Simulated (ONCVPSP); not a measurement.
# Ac, ONCV: a sweep of the radius of the p waves

Aim: generate and test one potential in full, then change the radius of the p waves and see what happens to hardness, ghosts and transferability.

The numbers are computed with ONCVPSP 4.0.1 (LDA (Perdew-Wang 92), scalar-relativistic, spin-unpolarised reference atom).

3 further runs of the same task are left out: 2 that didn't finish, 1 set aside as unsound or not needed.

## Step 1: The design

Typed settings, in words:

```
element                 : actinium (Ac, Z = 89)
type                    : optimised norm-conserving Vanderbilt (ONCV)
frozen core             : [Xe] 4f14 5d10
valence charge          : 11
reference configuration : 6s2 6p6 6d1 (charge +2)
partial waves           : 6s: rc 2.50 bohr, ncon 5, nbas 9, qcut 5.1 1/bohr, 2 projectors, debl 3.3 Ha; 6p: rc 3.00 bohr, ncon 4, nbas 7, qcut 4.2 1/bohr, 1 projector; 6d: rc 4.00 bohr, ncon 5, nbas 10, qcut 3.9 1/bohr, 3 projectors, debl 2.4 Ha; f scattering state at 0.16 Ha: rc 4.30 bohr, ncon 4, nbas 9, qcut 2.4 1/bohr, 2 projectors, debl 3.3 Ha
local potential         : polynomial inside 1.95 bohr (lpopt 5, dvloc0 0 Ha)
core correction         : Teter function, fcfact 4.5, rcfact 1.8
```

The outer shells as boxes (Hund's rule for the drawing; the calculation is spin-unpolarised):

```
[Xe] core
4f [↑↓][↑↓][↑↓][↑↓][↑↓][↑↓][↑↓]
5d [↑↓][↑↓][↑↓][↑↓][↑↓]
6s [↑↓]
6p [↑↓][↑↓][↑↓]
6d [↑ ][  ][  ][  ][  ]
```

The nodes and maxima of the atom's own shells, from an earlier all-electron run, set the scale for the radii.

All-electron outer shells of the reference configuration (LDA (PZ), scalar-relativistic, ld1.x):

```tsv
shell	level (eV)	outermost node (bohr)	outermost maximum (bohr)
6p	-32.69	0.95	1.75
7s	-14.16	1.87	3.40
6d	-13.56	1.17	2.49
5f	-12.38	0.47	1.25
7p	-9.68	2.31	4.31
```

## Step 2: The first potential

File Ac.dat:

```
# ATOM AND REFERENCE CONFIGURATION
# atsym  z   nc   nv     iexc    psfile
  Ac 89.00   13    3  -001012      upf
#
#   n    l    f
    1    0    2.00
    2    0    2.00
    2    1    6.00
    3    0    2.00
    3    1    6.00
    3    2   10.00
    4    0    2.00
    4    1    6.00
    4    2   10.00
    4    3   14.00
    5    0    2.00
    5    1    6.00
    5    2   10.00
    6    0    2.00
    6    1    6.00
    6    2    1.00
#
# PSEUDOPOTENTIAL AND OPTIMIZATION
# lmax
    3
#
#   l,   rc,      ep,       ncon, nbas, qcut
    0    2.50    0.00    5    9    5.10
    1    3.00    0.00    4    7    4.20
    2    4.00    0.00    5   10    3.90
    3    4.30    0.16    4    9    2.40
#
# LOCAL POTENTIAL
# lloc, lpopt,  rc(5),   dvloc0
    4    5    1.95    0.00
#
# VANDERBILT-KLEINMAN-BYLANDER PROJECTORs
# l, nproj, debl
    0    2    3.30
    1    1    0.90
    2    3    2.40
    3    2    3.30
#
# MODEL CORE CHARGE
# icmod, fcfact, rcfact
    3    4.50    1.80
#
# LOG DERIVATIVE ANALYSIS
# epsh1, epsh2, depsh
   -3.00    5.00    0.02
#
# OUTPUT GRID
# rlmax, drl
    6.00    0.01
#
# TEST CONFIGURATIONS
# ncnf
    4
# nvcnf
#   n    l    f
    4
    6    0    2.00
    6    1    6.00
    6    2    1.00
    7    0    2.00
#
    4
    6    0    2.00
    6    1    6.00
    6    2    1.00
    7    0    1.00
#
    3
    6    0    2.00
    6    1    6.00
    6    2    0.00
#
    3
    6    0    2.00
    6    1    6.00
    6    2    2.00
#
```

On the command line:

```sh
$ oncvpsp.x < Ac.dat > Ac.out
```

What the program wrote to Ac.out (without the consistency checks and plot data):

```text
ONCVPSP  (Optimized Norm-Conservinng Vanderbilt PSeudopotential)
scalar-relativistic version 4.0.1

#   n    l    f        energy (Ha)
    1    0    2.00    -3.9342652E+03
    2    0    2.00    -7.2672191E+02
    2    1    6.00    -6.1028968E+02
    3    0    2.00    -1.8155948E+02
    3    1    6.00    -1.4897305E+02
    3    2   10.00    -1.1928445E+02
    4    0    2.00    -4.5432151E+01
    4    1    6.00    -3.4777021E+01
    4    2   10.00    -2.3583493E+01
    4    3   14.00    -1.1532050E+01
    5    0    2.00    -1.0127941E+01
    5    1    6.00    -6.9022205E+00
    5    2   10.00    -3.4129754E+00
    6    0    2.00    -1.9628034E+00
    6    1    6.00    -1.2012509E+00
    6    2    1.00    -4.9815289E-01

Reference configufation results
  iterations    24
  all-electron total energy (Ha)   -2.56901510D+04

Begin loop to  construct optimized pseudo wave functions
and semi-local pseudopoentials for all angular momenta

WARNING wellstate: moderately localized bound state found for n= 7 l=  0
WARNING scattering state with energy  0.05000000
WARNING will be used for the first projector

   Wellstate for l =  0  n =  8
     eigenvalue =   0.0500
     asymptotic potential =   0.5500
     half-point radius =  5.9305

Calculating optimized projector #   1

 for l=   0

    Fraction of norm inside rc  0.949984
    Optimizing pswf for qcut=   5.10 a_B^-1,  ecut=  13.01 Ha
    Residual kinetic energy error=  1.59D-05 Ha

    Energy error per electron        Cutoff
         Ha          eV             Ha
         0.01000     0.27211        7.70
         0.00100     0.02721        9.93
         0.00010     0.00272       11.56
         0.00001     0.00027       16.44

Calculating optimized projector #   2

 for l=   0

    Fraction of norm inside rc  0.099757
    Optimizing pswf for qcut=   5.10 a_B^-1,  ecut=  13.01 Ha
    Residual kinetic energy error=  1.74D-05 Ha

    Energy error per electron        Cutoff
         Ha          eV             Ha
         0.01000     0.27211        6.95
         0.00100     0.02721        9.64
         0.00010     0.00272       11.57
         0.00001     0.00027       15.14

Calculating optimized projector #   1

 for l=   1

    Fraction of norm inside rc  0.933692
    Optimizing pswf for qcut=   4.21 a_B^-1,  ecut=   8.85 Ha
    Residual kinetic energy error=  1.84D-06 Ha

    Energy error per electron        Cutoff
         Ha          eV             Ha
         0.01000     0.27211        2.96
         0.00100     0.02721        3.82
         0.00010     0.00272        5.36
         0.00001     0.00027        7.64

   Wellstate for l =  2  n = 10
     eigenvalue =   1.9018
     asymptotic potential =   2.4018
     half-point radius =  6.8314

   Wellstate for l =  2  n = 12
     eigenvalue =   4.3018
     asymptotic potential =   4.8018
     half-point radius =  6.5239

Calculating optimized projector #   1

 for l=   2

    Fraction of norm inside rc  0.847937
    Optimizing pswf for qcut=   3.90 a_B^-1,  ecut=   7.60 Ha
    Residual kinetic energy error=  1.53D-08 Ha

    Energy error per electron        Cutoff
         Ha          eV             Ha
         0.01000     0.27211        2.92
         0.00100     0.02721        4.05
         0.00010     0.00272        5.01
         0.00001     0.00027        5.89

Calculating optimized projector #   2

 for l=   2

    Fraction of norm inside rc  0.168715
    Optimizing pswf for qcut=   3.90 a_B^-1,  ecut=   7.60 Ha
    Residual kinetic energy error=  1.53D-05 Ha

    Energy error per electron        Cutoff
         Ha          eV             Ha
         0.01000     0.27211        4.38
         0.00100     0.02721        5.78
         0.00010     0.00272        6.87
         0.00001     0.00027        7.87

Calculating optimized projector #   3

 for l=   2

    Fraction of norm inside rc  0.135138
    Optimizing pswf for qcut=   3.90 a_B^-1,  ecut=   7.60 Ha
    Residual kinetic energy error=  1.55D-03 Ha

    Energy error per electron        Cutoff
         Ha          eV             Ha
         0.01000     0.27211        6.92
         0.00100     0.02721        8.25
         0.00010     0.00272       12.57
         0.00001     0.00027       34.19

WARNING wellstate: localized bound state found for n= 5 l= 3
WARNING this state with energy -0.45485705
WARNING will be used for the first projector

WARNING wellstate: moderately localized bound state found for n= 6 l=  3
WARNING scattering state with energy  0.05000000
WARNING will be used for the first projector

   Wellstate for l =  3  n =  7
     eigenvalue =   0.0500
     asymptotic potential =   0.5500
     half-point radius = 11.9907

Calculating optimized projector #   1

 for l=   3

    Fraction of norm inside rc  0.981874
    Optimizing pswf for qcut=   2.40 a_B^-1,  ecut=   2.89 Ha
    Residual kinetic energy error=  7.94D-02 Ha

    Energy error per electron        Cutoff
         Ha          eV             Ha
         0.01000     0.27211       12.07
         0.00100     0.02721       19.04
         0.00010     0.00272       23.67
         0.00001     0.00027       35.82

Calculating optimized projector #   2

 for l=   3

    Fraction of norm inside rc  0.228368
    Optimizing pswf for qcut=   2.40 a_B^-1,  ecut=   2.89 Ha
    Residual kinetic energy error=  1.35D-01 Ha

    Energy error per electron        Cutoff
         Ha          eV             Ha
         0.01000     0.27211        7.34
         0.00100     0.02721       21.57
         0.00010     0.00272       24.42
         0.00001     0.00027       31.49

Construct Vanderbilt / Kleinmman-Bylander projectors

B matrix Hermiticity error, ll=   0
   1   2   -1.8089E-04

  Orthonormal projector coefficients  6.3424E+00  6.7523E-01

B matrix Hermiticity error, ll=   2
   1   2   -8.9194E-05
   1   3   -2.1222E-04
   2   3   -9.4334E-05

  Orthonormal projector coefficients  3.5657E+00  8.9027E-01  9.9580E-02

B matrix Hermiticity error, ll=   3
   1   2   -3.1198E-05

  Orthonormal projector coefficients -2.7219E+00 -1.6523E+00

Model core correction analysis
  based on d2Exc/dn_idn_j

d2excae - all-electron derivatives

   -2.102451D-02   -1.760316D-02   -7.355015D-03
   -1.760311D-02   -1.919523D-02   -1.316539D-02
   -7.354597D-03   -1.316313D-02   -2.453768D-02

d2excps - pseudofunction derivatives with no core correction

   -3.469309D-02   -2.623401D-02   -9.938168D-03
   -2.623512D-02   -2.368228D-02   -1.452477D-02
   -9.938133D-03   -1.452261D-02   -2.508761D-02

rms 2nd derivative error    6.440434E-03

rmatch, rhocmatch    1.3983    2.5571

Teter function model core charge with specified parameters

d2excps - pseudofunction derivatives with core correction

   -1.731829D-02   -1.375013D-02   -5.945839D-03
   -1.375016D-02   -1.341566D-02   -9.824506D-03
   -5.945571D-03   -9.822629D-03   -2.101812D-02

rms 2nd derivative error    3.582511E-03

Pseudoatom total energy  -29.834399

Diagnostic tests using Vanderbilt-Kleinman-Bylander pseudopotentials
  1 or more projectors used as specified by nproj input data

   l    rcore       rmatch      e in        delta e   norm test  slope test

   0   2.5129744   2.5892737  -1.9628034   0.0000005   1.0001129   1.0001085
   0   2.5129744   2.5892737   0.0500000   0.0000103   1.0001698   1.0001698

   1   3.0069589   3.0982566  -1.2012509  -0.0000002   0.9999988   0.9999997

   2   4.0071035   4.1287678  -0.4981529  -0.0000002   1.0000189   1.0000227
   2   4.0071035   4.1287678   1.9018471   0.0000198   1.0000983   1.0000983
   2   4.0071035   4.1287678   4.3018471   0.0000442   1.0000713   1.0000713

   3   4.3053288   4.4360480  -0.4548570  -0.0000014   1.0000993   1.0000990
   3   4.3053288   4.4360480   0.0500000   0.0000009   1.0000664   1.0000664

 Testing for bound ghosts
   n   l    E NL Schr. Eq   E Basis Diag.   E Cutoff

   1   0       -1.962803       -1.962803     55.60

   2   1       -1.201251       -1.201250     17.32

   3   2       -0.498153       -0.498152     42.27

   4   3       -0.454858       -0.454808     26.74

 Testing for highly-localized positive-energy ghosts
       l    <radius>/rc     E Basis Diag.   E Cutoff

       0        0.263979        2.100952     55.60  WARNING - GHOST(+)

Test configuration 0

   n   l     f        eae           eps        diff
   1   0  2.0000-3934.26520788
   2   0  2.0000 -726.72191275
   2   1  6.0000 -610.28968209
   3   0  2.0000 -181.55947982
   3   1  6.0000 -148.97305143
   3   2 10.0000 -119.28444915
   4   0  2.0000  -45.43215113
   4   1  6.0000  -34.77702066
   4   2 10.0000  -23.58349255
   4   3 14.0000  -11.53205035
   5   0  2.0000  -10.12794057
   5   1  6.0000   -6.90222054
   5   2 10.0000   -3.41297542
   6   0  2.0000   -1.96280337   -1.96280284    5.32D-07
   6   1  6.0000   -1.20125093   -1.20125110   -1.73D-07
   6   2  1.0000   -0.49815289   -0.49815309   -1.96D-07

    Total energies and differences
      AE_ref= -2.56901510D+04  AE_tst= -2.56901510D+04  dif=  0.00D+00
      PS_ref= -2.98343990D+01  PS_tst= -2.98343990D+01  dif= -1.07D-14
      PSP excitation error=  1.07D-14

Test configuration 1

   n   l     f        eae           eps        diff
   1   0  2.0000-3933.79509404
   2   0  2.0000 -726.25305520
   2   1  6.0000 -609.82083695
   3   0  2.0000 -181.09062172
   3   1  6.0000 -148.50420240
   3   2 10.0000 -118.81566312
   4   0  2.0000  -44.96345944
   4   1  6.0000  -34.30837850
   4   2 10.0000  -23.11490863
   4   3 14.0000  -11.06347787
   5   0  2.0000   -9.66032507
   5   1  6.0000   -6.43498270
   5   2 10.0000   -2.94657981
   6   0  2.0000   -1.50046330   -1.50122839   -7.65D-04
   6   1  6.0000   -0.74421212   -0.74463855   -4.26D-04
   6   2  1.0000   -0.08721579   -0.08694126    2.75D-04
   7   0  2.0000   -0.15014197   -0.14970460    4.37D-04

    Total energies and differences
      AE_ref= -2.56901510D+04  AE_tst= -2.56908115D+04  dif= -6.61D-01
      PS_ref= -2.98343990D+01  PS_tst= -3.04942585D+01  dif= -6.60D-01
      PSP excitation error= -7.02D-04

Test configuration 2

   n   l     f        eae           eps        diff
   1   0  2.0000-3934.01256516
   2   0  2.0000 -726.46999675
   2   1  6.0000 -610.03777545
   3   0  2.0000 -181.30758877
   3   1  6.0000 -148.72116692
   3   2 10.0000 -119.03259605
   4   0  2.0000  -45.18039089
   4   1  6.0000  -34.52529446
   4   2 10.0000  -23.33180333
   4   3 14.0000  -11.28036998
   5   0  2.0000   -9.87690752
   5   1  6.0000   -6.65144054
   5   2 10.0000   -3.16274739
   6   0  2.0000   -1.71533214   -1.71556575   -2.34D-04
   6   1  6.0000   -0.95741846   -0.95737542    4.30D-05
   6   2  1.0000   -0.28070114   -0.28021594    4.85D-04
   7   0  1.0000   -0.32789925   -0.32735884    5.40D-04

    Total energies and differences
      AE_ref= -2.56901510D+04  AE_tst= -2.56905744D+04  dif= -4.23D-01
      PS_ref= -2.98343990D+01  PS_tst= -3.02575532D+01  dif= -4.23D-01
      PSP excitation error= -2.48D-04

Test configuration 3

   n   l     f        eae           eps        diff
   1   0  2.0000-3934.61151503
   2   0  2.0000 -727.07008591
   2   1  6.0000 -610.63778724
   3   0  2.0000 -181.90684378
   3   1  6.0000 -149.32038350
   3   2 10.0000 -119.63204185
   4   0  2.0000  -45.77861515
   4   1  6.0000  -35.12337494
   4   2 10.0000  -23.92981939
   4   3 14.0000  -11.87831858
   5   0  2.0000  -10.47240623
   5   1  6.0000   -7.24602830
   5   2 10.0000   -3.75565722
   6   0  2.0000   -2.29713734   -2.29755122   -4.14D-04
   6   1  6.0000   -1.52363156   -1.52636228   -2.73D-03

    Total energies and differences
      AE_ref= -2.56901510D+04  AE_tst= -2.56895168D+04  dif=  6.34D-01
      PS_ref= -2.98343990D+01  PS_tst= -2.91983091D+01  dif=  6.36D-01
      PSP excitation error= -1.88D-03

Test configuration 4

   n   l     f        eae           eps        diff
   1   0  2.0000-3933.97003870
   2   0  2.0000 -726.42553405
   2   1  6.0000 -609.99335290
   3   0  2.0000 -181.26345537
   3   1  6.0000 -148.67704389
   3   2 10.0000 -118.98829856
   4   0  2.0000  -45.13653379
   4   1  6.0000  -34.48145130
   4   2 10.0000  -23.28792705
   4   3 14.0000  -11.23651095
   5   0  2.0000   -9.83317013
   5   1  6.0000   -6.60773687
   5   2 10.0000   -3.11893809
   6   0  2.0000   -1.67261519   -1.67365296   -1.04D-03
   6   1  6.0000   -0.91847284   -0.91813769    3.35D-04
   6   2  2.0000   -0.25463185   -0.25352076    1.11D-03

    Total energies and differences
      AE_ref= -2.56901510D+04  AE_tst= -2.56905240D+04  dif= -3.73D-01
      PS_ref= -2.98343990D+01  PS_tst= -3.02066701D+01  dif= -3.72D-01
      PSP excitation error= -7.97D-04
```

Run time: 8.1 s. Hardware: 1 thread of Intel Xeon Platinum 8375C at 2.90GHz, shared host.

The projector energies used in the s channel were -1.963, 0.050 Ha; the program set a typed value aside. The projector energies used in the f channel were -0.455, 0.050 Ha; the program set a typed value aside.

Partial waves on a coarse radial grid (AE all-electron, PS pseudo):

```csv
r (bohr),6s AE,6s PS,6d AE,6d PS
0.215,0.2532,0.0432,0.1262,0.0022
0.430,-0.2251,0.1400,0.0165,0.0167
0.645,-0.4797,0.3115,-0.2733,0.0527
0.860,0.0758,0.5315,-0.2703,0.1138
1.075,0.6257,0.7402,-0.0931,0.1972
1.290,0.9058,0.8786,0.1243,0.2950
1.505,0.9564,0.9157,0.3172,0.3962
1.720,0.8752,0.8568,0.4646,0.4894
1.935,0.7385,0.7347,0.5652,0.5653
2.150,0.5920,0.5918,0.6252,0.6183
2.365,0.4583,0.4583,0.6527,0.6466
2.580,0.3460,0.3460,0.6554,0.6521
2.795,0.2564,0.2564,0.6399,0.6389
3.010,0.1872,0.1872,0.6118,0.6118
3.225,0.1352,0.1351,0.5754,0.5755
3.440,0.0967,0.0966,0.5339,0.5340
3.655,0.0686,0.0686,0.4900,0.4900
3.870,0.0483,0.0483,0.4455,0.4455
4.085,0.0339,0.0339,0.4019,0.4019
4.300,0.0236,0.0236,0.3600,0.3600
4.515,0.0164,0.0164,0.3205,0.3205
4.730,0.0114,0.0114,0.2838,0.2838
4.945,0.0078,0.0078,0.2501,0.2501
5.160,0.0054,0.0054,0.2194,0.2194
5.375,0.0037,0.0037,0.1917,0.1917
5.590,0.0025,0.0025,0.1670,0.1669
```

Densities times 4π (e/bohr³); a dash where the program caps the true core:

```csv
r (bohr),pseudo valence,true core,model core
0.215,0.2067,–,11.24
0.645,1.376,–,9.338
1.075,2.563,–,6.395
1.505,2.337,1.429,3.557
1.935,1.345,0.1341,1.562
2.365,0.5955,0.01267,0.515
2.795,0.2314,0.001215,0.115
3.225,0.08809,0.0001179,0.01338
3.655,0.03494,1.153e-05,0.0001805
4.085,0.01467,1.156e-06,0.000222
4.515,0.00648,1e-07,0.0001209
4.945,0.002969,0,2.182e-06
5.375,0.001389,0,9.566e-06
```

## Step 3: The configuration tests of the same run

Excitation and ionisation energies from 6s2 6p6 6d1, with the error of the potential.

| valence configuration | charge | ΔE all-electron (eV) | error AE − PS (meV) |
| --- | --- | --- | --- |
| 6s2 6p6 6d1 7s2 | 0 | -17.975 | -19 |
| 6s2 6p6 6d1 7s1 | +1 | -11.521 | -6.7 |
| 6s2 6p6 6d0 | +3 | 17.258 | -51 |
| 6s2 6p6 6d2 | +1 | -10.152 | -22 |

## Step 4: Logarithmic derivatives

Taken from the files of the generation run. The phase is arctan(r·R′/R) of the radial function R, unwrapped, with energies in Ha. A pole is an energy at which the radial function vanishes at the test radius. The pseudo phase is shifted by a multiple of π to meet the all-electron one at the reference energy. Levels narrower than the energy grid can be missing from the poles. 

| channel | radius (bohr) | reference (Ha) | poles AE | poles PS | window around the reference with phases within 0.05 rad (Ha) | largest difference near zero (rad) |
| --- | --- | --- | --- | --- | --- | --- |
| s | 2.54 | -1.96 | -1.75, 2.56 | -1.75, 2.05, 2.66 | below 2.0 | 0.000 |
| p | 3.04 | -1.20 | -1.04, 1.84 | -1.04, 0.51, 2.80 | below -0.5 | 1.157 |
| d | 4.06 | -0.50 | -0.36, 1.15, 3.50 | -0.36, 1.14, 3.49 | below 0.2 | 0.026 |
| f | 4.36 | -0.45 | -0.44, 0.46, 1.95, 4.07 | -0.44, 0.41, 1.55, 4.58 | below 0.5 | 0.038 |

Phases (rad) along the scan:

```csv
E (Ha),p AE,p PS,d AE,d PS
-2.98,1.375,1.375,1.447,1.447
-2.54,1.341,1.340,1.433,1.433
-2.10,1.277,1.276,1.412,1.413
-1.66,1.071,1.066,1.379,1.379
-1.22,-1.274,-1.274,1.312,1.311
-0.78,-1.736,-1.749,1.002,1.002
-0.34,-2.005,-2.170,-1.592,-1.593
0.10,-3.135,-4.293,-2.326,-2.348
0.54,-4.329,-4.732,-4.470,-4.476
0.98,-4.560,-5.185,-4.673,-4.674
1.42,-4.654,-7.417,-4.774,-4.775
1.86,-4.714,-7.706,-4.972,-4.972
2.30,-4.768,-7.794,-7.380,-7.384
2.74,-4.837,-7.848,-7.744,-7.745
3.18,-4.977,-7.894,-7.820,-7.821
3.62,-5.760,-7.952,-7.866,-7.867
4.06,-7.457,-8.063,-7.917,-7.917
4.50,-7.684,-8.635,-8.030,-8.031
4.94,-7.760,-10.602,-9.985,-10.202
```

## Step 5: Plane-wave cutoff and ghosts

Read off the output, the cutoffs (Ha) at which the residual kinetic energy of the hardest occupied pseudo-wave falls to 1 and 0.1 mHa per electron: 9.9 Ha and 12 Ha.

The program's own ghost test: no bound ghost flagged; GHOST(+) flagged for s at 57.2 eV.

Cutoff (Ha) at which the first wave of each channel reaches a given error (Ha per electron):

```csv
error,s,p,d,f
1.0e-02,7.7,3.0,2.9,12.1
3.2e-03,8.8,3.4,3.5,17.2
1.0e-03,9.9,3.8,4.1,19.0
3.2e-04,10.8,4.3,4.6,20.6
1.0e-04,11.6,5.4,5.0,23.7
3.2e-05,12.4,6.7,5.4,29.6
1.0e-05,16.4,7.6,5.9,35.8
```

(Continued in part 2 of 3.)
